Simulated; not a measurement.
# A bilayer of two BP sheets of the honeycomb type: two sheets slid over each other

Computed with an electronic-structure code (DFT PBE+D3(BJ), scalar-relativistic, plane waves, PAW, unless a step's input says otherwise).

**1. The starting structure**

Symmetry: P-6m2, No. 187, hexagonal system. The conventional cell has a = 3.206 Å, b = 3.206 Å, c = 28.000 Å, α = 90.00°, β = 90.00°, γ = 120.00°. B (site symmetry -6m2) has 3 P at 1.85 Å as nearest neighbours. Around P (site symmetry -6m2) lie 3 B at 1.85 Å.

Structure file:

```cif
data_structure
_symmetry_space_group_name_H-M 'P-6m2'
_symmetry_Int_Tables_number 187
_cell_length_a 3.2060
_cell_length_b 3.2060
_cell_length_c 28.0000
_cell_angle_alpha 90.000
_cell_angle_beta 90.000
_cell_angle_gamma 120.000
_cell_volume 249.24
loop_
_atom_site_label
_atom_site_type_symbol
_atom_site_symmetry_multiplicity
_atom_site_Wyckoff_symbol
_atom_site_fract_x
_atom_site_fract_y
_atom_site_fract_z
_atom_site_occupancy
B1 B 1 d 0.33333 0.66667 0.50000 1
P1 P 1 f 0.66667 0.33333 0.50000 1
```

This sheet was relaxed beforehand with the same method; its gap on the mesh is 0.89 eV.

**3. The grid**

Atoms count from 1 in the order of the input.

The upper layer of a bilayer is slid over the lower one; relaxed at each slide: the heights of all atoms; the origin of the map has B3 above B1.

First coordinate, slide of the upper layer along the first cell vector, from B3 above B1: 6 values from 0.000 to 0.833, periodic. Second coordinate, slide of the upper layer along the second cell vector, from B3 above B1: 6 values from 0.000 to 0.833, periodic.

Relaxed at each point: the heights of all atoms. Points are written as (first, second).

The two vectors of the plane (Å): (3.206, 0.000, 0.000); (-1.603, 2.776, 0.000).

(The set-up runs are not shown.)

**4. The run at (0/6, 0/6) of the map's two axes**

input.yaml

```yaml
crystal:
  lattice:
    - [3.2059828993, 0.0, 0.0]
    - [-1.6029914496, 2.7764626349, 0.0]
    - [0.0, 0.0, 17.5]
  atoms:
    - { symbol: B, position: [0.3333333333, 0.6666666667, 0.2571428571] }
    - { symbol: P, position: [0.6666666667, 0.3333333333, 0.2571428571] }
    - { symbol: B, position: [0.3333333333, 0.6666666667, 0.4616571429] }
    - { symbol: P, position: [0.6666666667, 0.3333333333, 0.4616571429] }
basis:
  ecutwfc: 420
kpoints:
  mp_grid: { grid: [9, 9, 1] }
hamiltonian:
  xc: pbe
  dispersion: d3bj
scf:
  occupations: { method: gaussian, width: 0.05 }
output:
  forces: true
  eigenvalues: true
relax:
  adjacent_minimum: "off"
  f_tol: 0.003
  max_steps: 20
  constraints: [{ site: 1 }, { sites: [0, 2, 3], fix: xy }]
efield:
  axis: 3
  dipole_correction: true
  ramp_width: 0.04
```

Run with:

```
dft run input.yaml --threads 1 --pin off --max-ram 3072MiB --backend cpu --events-out ev --progress --plain --runs-dir out
```

What time and memory should one allow on 1 thread of Arm Neoverse V2, shared host?

About 12 s, with a peak of 0.33 GiB.
